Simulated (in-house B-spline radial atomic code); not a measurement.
# Rf³¹⁺: excited configurations in jj coupling

Aim: the energies of several excited configurations of Rf³¹⁺ above a reference configuration, each from its own self-consistent run.

The numbers are computed with in-house B-spline radial atomic code version 1 (Dirac-Hartree-Fock, average of configuration, Fermi nucleus, basis-set limit), except any that are marked as measured or tabulated.

**1. The system**

| Quantity | Value |
| --- | --- |
| element | rutherfordium (Z = 104) |
| charge | +31 |
| electrons | 73 |
| configuration | 1s2 2s2 2p6 3s2 3p6 3d10 4s2 4p6 4d10 4f14 5s2 5p6 5d-4 5d+1 |
| Hamiltonian | Dirac-Coulomb |
| nucleus | Fermi, rms radius 5.953 fm |

In configurations, a minus sign after the shell means j = l − 1/2 and a plus sign j = l + 1/2; the count of electrons follows.

The run's settings:

```ini
Z = 104
electrons = 73.0
configuration = 1s2 2s2 2p6 3s2 3p6 3d10 4s2 4p6 4d10 4f14 5s2 5p6 5d-4 5d+1
hamiltonian = dirac
method = hf
spin_polarised = False
nucleus = fermi
rms_radius = 5.953235317554127
mass_number = 267
atomic_mass = 267.121787
speed_of_light = 137.035999084
```

This reference run was done before. Its total energy is -38286.157311 hartree, and its levels are (the highest eight at most):

| orbital | occupation | energy (eV) | <r> (bohr) |
| --- | --- | --- | --- |
| 4d5/2 | 6 | -2068.68 | 0.2976 |
| 4f5/2 | 6 | -1629.18 | 0.2773 |
| 4f7/2 | 8 | -1603.74 | 0.2821 |
| 5s1/2 | 2 | -1394.48 | 0.5067 |
| 5p1/2 | 2 | -1300.62 | 0.5152 |
| 5p3/2 | 4 | -1141.41 | 0.5753 |
| 5d3/2 | 4 | -999.13 | 0.5960 |
| 5d5/2 | 1 | -972.66 | 0.6127 |

**2. Configuration 1s2 2s2 2p6 3s2 3p6 3d10 4s2 4p6 4d-3 4d+6 4f14 5s2 5p6 5d-4 5d+1 7s1**

The settings differ from step 1 so:

```diff
@@ -2,3 +2,3 @@
 electrons = 73.0
-configuration = 1s2 2s2 2p6 3s2 3p6 3d10 4s2 4p6 4d10 4f14 5s2 5p6 5d-4 5d+1
+configuration = 1s2 2s2 2p6 3s2 3p6 3d10 4s2 4p6 4d-3 4d+6 4f14 5s2 5p6 5d-4 5d+1 7s1
 hamiltonian = dirac
```

Main fields of the result record, rounded:

```text
{
  "status": "converged",
  "iterations": 9,
  "energy [hartree]": {"total": -38225.5484735, "kinetic": 50817.5156034, "nuclear": -99773.8836931, "coulomb": 11272.25596, "exact_exchange": -541.436343814},
  "breit [hartree]": {"gaunt": 66.10125, "retardation": -6.819062, "frequency_dependence": -1.820369},
  "qed [hartree]": {"self_energy": 59.29218, "uehling": -18.24693, "wichmann_kroll": 1.096617},
  "recoil [hartree]": 0.04162609,
  "total_with_corrections [hartree]": -38125.903152,
  "orbitals [hartree, bohr; first row names the columns]": [
    ["name", "occ", "eps", "<r>"],
    ["1s1/2", 2.0, -5845.3218, 0.011245],
    ["2s1/2", 2.0, -1183.9186, 0.046234],
    ["2p1/2", 2.0, -1147.4388, 0.036677],
    ["2p3/2", 4.0, -882.90274, 0.048647],
    ["3s1/2", 2.0, -340.05573, 0.12118],
    ["3p1/2", 2.0, -323.24287, 0.11295],
    ["3p3/2", 4.0, -259.69331, 0.13413],
    ["3d3/2", 4.0, -233.96757, 0.11508],
    ["3d5/2", 6.0, -222.2482, 0.12098],
    ["4s1/2", 2.0, -119.20469, 0.25933],
    ["4p1/2", 2.0, -111.10835, 0.25559],
    ["4p3/2", 4.0, -93.222194, 0.29329],
    ["4d3/2", 3.0, -80.928919, 0.2865],
    ["4d5/2", 6.0, -77.667175, 0.29611],
    ["4f5/2", 6.0, -61.443679, 0.27522],
    ["4f7/2", 8.0, -60.649415, 0.28],
    ["5s1/2", 2.0, -52.302553, 0.50267],
    ["5p1/2", 2.0, -48.813409, 0.51092],
    ["5p3/2", 4.0, -42.849454, 0.56974],
    ["5d3/2", 4.0, -37.55549, 0.58784],
    ["5d5/2", 1.0, -36.587429, 0.60507],
    ["7s1/2", 1.0, -18.428283, 1.3178]
  ],
  "sum_r [bohr^k]": {"-1": 959.7894, "1": 19.88463, "2": 9.648395},
  "energy_minus_base [hartree]": 60.6088376,
  "energy_minus_base_with_corrections [hartree]": 60.5297609
}
```

It took 1.7 s on 1 thread, shared host.

energy_minus_base is the energy less that of the reference run.

**3. Run with 1s2 2s2 2p6 3s2 3p6 3d10 4s2 4p6 4d10 4f14 5s2 5p6 5d+4 5g-1**

The settings differ from step 2 so:

```diff
@@ -2,3 +2,3 @@
 electrons = 73.0
-configuration = 1s2 2s2 2p6 3s2 3p6 3d10 4s2 4p6 4d-3 4d+6 4f14 5s2 5p6 5d-4 5d+1 7s1
+configuration = 1s2 2s2 2p6 3s2 3p6 3d10 4s2 4p6 4d10 4f14 5s2 5p6 5d+4 5g-1
 hamiltonian = dirac
```

Results of the run:

```text
{
  "status": "converged",
  "iterations": 9,
  "energy [hartree]": {"total": -38269.5129113, "kinetic": 50852.389594, "nuclear": -99954.1816379, "coulomb": 11378.3133428, "exact_exchange": -546.034210146},
  "breit [hartree]": {"gaunt": 66.13709, "retardation": -6.826679, "frequency_dependence": -1.821212},
  "qed [hartree]": {"self_energy": 59.27046, "uehling": -18.23889, "wichmann_kroll": 1.096162},
  "recoil [hartree]": 0.04158712,
  "total_with_corrections [hartree]": -38169.8544056,
  "orbitals [hartree, bohr; first row names the columns]": [
    ["name", "occ", "eps", "<r>"],
    ["1s1/2", 2.0, -5843.5008, 0.011245],
    ["2s1/2", 2.0, -1182.0649, 0.046235],
    ["2p1/2", 2.0, -1145.5619, 0.036678],
    ["2p3/2", 4.0, -881.0793, 0.04865],
    ["3s1/2", 2.0, -338.33105, 0.12121],
    ["3p1/2", 2.0, -321.50552, 0.11297],
    ["3p3/2", 4.0, -257.99853, 0.13418],
    ["3d3/2", 4.0, -232.22319, 0.11503],
    ["3d5/2", 6.0, -220.55206, 0.12101],
    ["4s1/2", 2.0, -117.80914, 0.25984],
    ["4p1/2", 2.0, -109.82469, 0.25634],
    ["4p3/2", 4.0, -91.904955, 0.29408],
    ["4d3/2", 4.0, -79.437345, 0.28679],
    ["4d5/2", 6.0, -76.369867, 0.29718],
    ["4f5/2", 6.0, -60.132271, 0.27687],
    ["4f7/2", 8.0, -59.248878, 0.28175],
    ["5s1/2", 2.0, -51.371787, 0.50592],
    ["5p1/2", 2.0, -47.492613, 0.51314],
    ["5p3/2", 4.0, -42.249903, 0.57428],
    ["5d5/2", 4.0, -35.90011, 0.61117],
    ["5g7/2", 1.0, -22.819576, 0.69304]
  ],
  "sum_r [bohr^k]": {"-1": 961.5228, "1": 19.10124, "2": 8.125994},
  "energy_minus_base [hartree]": 16.6443999,
  "energy_minus_base_with_corrections [hartree]": 16.5785073
}
```

Run time: 1.7 s. Hardware: 1 thread, shared host.

Radial density 4πr²n(r) and radial functions P(r) = rR(r):

| r (bohr) | 4πr²n | 5d5/2 | 5g7/2 |
| --- | --- | --- | --- |
| 0.00117 | 54.81 | 0.0001 | 0.0000 |
| 0.00175 | 82.71 | 0.0002 | 0.0000 |
| 0.00262 | 117.3 | 0.0005 | 0.0000 |
| 0.00392 | 151.9 | 0.0016 | 0.0000 |
| 0.00585 | 173.6 | 0.0048 | 0.0000 |
| 0.00875 | 170.5 | 0.0139 | 0.0000 |
| 0.0131 | 152.5 | 0.0387 | 0.0000 |
| 0.0195 | 159.9 | 0.0989 | 0.0000 |
| 0.0292 | 199.8 | 0.2296 | 0.0003 |
| 0.0436 | 195.1 | 0.4475 | 0.0015 |
| 0.0652 | 169.8 | 0.6601 | 0.0072 |
| 0.0975 | 206.3 | 0.5432 | 0.0314 |
| 0.146 | 149.5 | -0.1989 | 0.1146 |
| 0.218 | 149.4 | -0.9257 | 0.3325 |
| 0.325 | 108.7 | -0.2745 | 0.7399 |
| 0.486 | 46.74 | 1.2592 | 1.2044 |
| 0.727 | 18.79 | 1.3295 | 1.2432 |
| 1.09 | 1.191 | 0.3556 | 0.6261 |
| 1.62 | 0.01295 | 0.0200 | 0.1050 |
| 2.43 | 8.291e-06 | 0.0001 | 0.0029 |

Clear maxima of the radial density (full grid of the record): 0.0072, 0.036, 0.098, 0.22 bohr.

X-ray form factor of the spherical density:

| sinθ/λ (1/Å) | f (electrons) |
| --- | --- |
| 0 | 73.000 |
| 0.1 | 72.406 |
| 0.2 | 70.682 |
| 0.3 | 67.988 |
| 0.4 | 64.559 |
| 0.6 | 56.558 |
| 0.8 | 48.543 |
| 1 | 41.579 |
| 1.4 | 31.307 |
| 1.8 | 24.308 |
| 2.5 | 16.828 |
| 4 | 10.886 |
| 6 | 6.339 |

**4. 1s2 2s2 2p6 3s2 3p6 3d10 4s2 4p6 4d10 4f14 5s2 5p-1 5p+4 5d-2 5d+3 5f-1**

The settings differ from step 3 so:

```diff
@@ -2,3 +2,3 @@
 electrons = 73.0
-configuration = 1s2 2s2 2p6 3s2 3p6 3d10 4s2 4p6 4d10 4f14 5s2 5p6 5d+4 5g-1
+configuration = 1s2 2s2 2p6 3s2 3p6 3d10 4s2 4p6 4d10 4f14 5s2 5p-1 5p+4 5d-2 5d+3 5f-1
 hamiltonian = dirac
```

Results of the run:

```text
{
  "status": "converged",
  "iterations": 9,
  "energy [hartree]": {"total": -38266.1399926, "kinetic": 50832.7640274, "nuclear": -99930.105991, "coulomb": 11374.9808527, "exact_exchange": -543.778881721},
  "breit [hartree]": {"gaunt": 66.08664, "retardation": -6.821904, "frequency_dependence": -1.823426},
  "qed [hartree]": {"self_energy": 59.24893, "uehling": -18.23201, "wichmann_kroll": 1.095669},
  "recoil [hartree]": 0.04165749,
  "total_with_corrections [hartree]": -38166.5444391,
  "orbitals [hartree, bohr; first row names the columns]": [
    ["name", "occ", "eps", "<r>"],
    ["1s1/2", 2.0, -5843.6182, 0.011244],
    ["2s1/2", 2.0, -1182.0202, 0.046234],
    ["2p1/2", 2.0, -1145.5359, 0.036679],
    ["2p3/2", 4.0, -881.01378, 0.048648],
    ["3s1/2", 2.0, -338.28427, 0.12122],
    ["3p1/2", 2.0, -321.44207, 0.113],
    ["3p3/2", 4.0, -257.95794, 0.1342],
    ["3d3/2", 4.0, -232.22559, 0.11504],
    ["3d5/2", 6.0, -220.48354, 0.12103],
    ["4s1/2", 2.0, -117.85073, 0.25989],
    ["4p1/2", 2.0, -109.85038, 0.25662],
    ["4p3/2", 4.0, -91.95642, 0.29411],
    ["4d3/2", 4.0, -79.537537, 0.28661],
    ["4d5/2", 6.0, -76.405155, 0.29729],
    ["4f5/2", 6.0, -60.198571, 0.27682],
    ["4f7/2", 8.0, -59.287973, 0.28189],
    ["5s1/2", 2.0, -51.316824, 0.50601],
    ["5p1/2", 1.0, -47.857618, 0.51334],
    ["5p3/2", 4.0, -42.213891, 0.57415],
    ["5d3/2", 2.0, -36.808895, 0.59508],
    ["5d5/2", 3.0, -35.917959, 0.61081],
    ["5f5/2", 1.0, -29.423708, 0.64506]
  ],
  "sum_r [bohr^k]": {"-1": 961.2912, "1": 19.11978, "2": 8.140204},
  "energy_minus_base [hartree]": 20.0173185,
  "energy_minus_base_with_corrections [hartree]": 19.8884738
}
```

It took 1.8 s on 1 thread, shared host.

**5. Configuration 1s2 2s2 2p6 3s2 3p6 3d10 4s2 4p6 4d10 4f14 5s2 5p-2 5p+3 5d-2 5d+3 7s1**

The run's settings:

```ini
Z = 104
electrons = 73.0
configuration = 1s2 2s2 2p6 3s2 3p6 3d10 4s2 4p6 4d10 4f14 5s2 5p-2 5p+3 5d-2 5d+3 7s1
hamiltonian = dirac
method = hf
spin_polarised = False
nucleus = fermi
rms_radius = 5.953235317554127
mass_number = 267
atomic_mass = 267.121787
speed_of_light = 137.035999084
```

Results of the run:

```text
{
  "status": "converged",
  "iterations": 9,
  "energy [hartree]": {"total": -38260.5998205, "kinetic": 50849.8935426, "nuclear": -99901.5307842, "coulomb": 11334.4657015, "exact_exchange": -543.428280418},
  "breit [hartree]": {"gaunt": 66.14507, "retardation": -6.823003, "frequency_dependence": -1.812407},
  "qed [hartree]": {"self_energy": 59.27428, "uehling": -18.24454, "wichmann_kroll": 1.096459},
  "recoil [hartree]": 0.04158446,
  "total_with_corrections [hartree]": -38160.9223672,
  "orbitals [hartree, bohr; first row names the columns]": [
    ["name", "occ", "eps", "<r>"],
    ["1s1/2", 2.0, -5844.039, 0.011244],
    ["2s1/2", 2.0, -1182.5856, 0.046236],
    ["2p1/2", 2.0, -1146.117, 0.036679],
    ["2p3/2", 4.0, -881.57066, 0.048651],
    ["3s1/2", 2.0, -338.89939, 0.12122],
    ["3p1/2", 2.0, -322.08219, 0.11299],
    ["3p3/2", 4.0, -258.55809, 0.13421],
    ["3d3/2", 4.0, -232.82849, 0.11503],
    ["3d5/2", 6.0, -221.09919, 0.12103],
    ["4s1/2", 2.0, -118.42395, 0.25987],
    ["4p1/2", 2.0, -110.4816, 0.25626],
    ["4p3/2", 4.0, -92.496692, 0.29445],
    ["4d3/2", 4.0, -80.118692, 0.28661],
    ["4d5/2", 6.0, -76.960691, 0.29717],
    ["4f5/2", 6.0, -60.75714, 0.27675],
    ["4f7/2", 8.0, -59.858716, 0.28166],
    ["5s1/2", 2.0, -51.853258, 0.50454],
    ["5p1/2", 2.0, -48.242989, 0.51247],
    ["5p3/2", 3.0, -42.715992, 0.57218],
    ["5d3/2", 2.0, -37.305111, 0.59193],
    ["5d5/2", 3.0, -36.304555, 0.60895],
    ["7s1/2", 1.0, -18.378165, 1.3211]
  ],
  "sum_r [bohr^k]": {"-1": 961.0167, "1": 19.71009, "2": 9.501494},
  "energy_minus_base [hartree]": 25.5574906,
  "energy_minus_base_with_corrections [hartree]": 25.5105457
}
```

Run time: 1.8 s. Hardware: 1 thread, shared host.

**6. The excitation energies**

| net move | configuration | energy above the reference (eV) | with Breit, QED, recoil (eV) | largest <r> (bohr) |
| --- | --- | --- | --- | --- |
| 4×5d3/2 → 3×5d5/2, 5g7/2 | 1s2 2s2 2p6 3s2 3p6 3d10 4s2 4p6 4d10 4f14 5s2 5p6 5d+4 5g-1 | 452.92 | 451.12 | 0.693 |
| 2×5d3/2, 5p1/2 → 2×5d5/2, 5f5/2 | 1s2 2s2 2p6 3s2 3p6 3d10 4s2 4p6 4d10 4f14 5s2 5p-1 5p+4 5d-2 5d+3 5f-1 | 544.70 | 541.19 | 0.645 |
| 2×5d3/2, 5p3/2 → 2×5d5/2, 7s | 1s2 2s2 2p6 3s2 3p6 3d10 4s2 4p6 4d10 4f14 5s2 5p-2 5p+3 5d-2 5d+3 7s1 | 695.45 | 694.18 | 1.32 |
| 4d3/2 → 7s | 1s2 2s2 2p6 3s2 3p6 3d10 4s2 4p6 4d-3 4d+6 4f14 5s2 5p6 5d-4 5d+1 7s1 | 1649.25 | 1647.10 | 1.32 |

**Reading.** The lowest of them is 4×5d3/2 → 3×5d5/2, 5g7/2 at 452.92 eV and the highest 4d3/2 → 7s at 1649.25 eV. 1 of them lies more than 2 % above the ionisation threshold that Koopmans' theorem gives (972.66 eV), where such states can decay by emitting an electron. These are averages over configurations, without correlation, not spectroscopic levels.
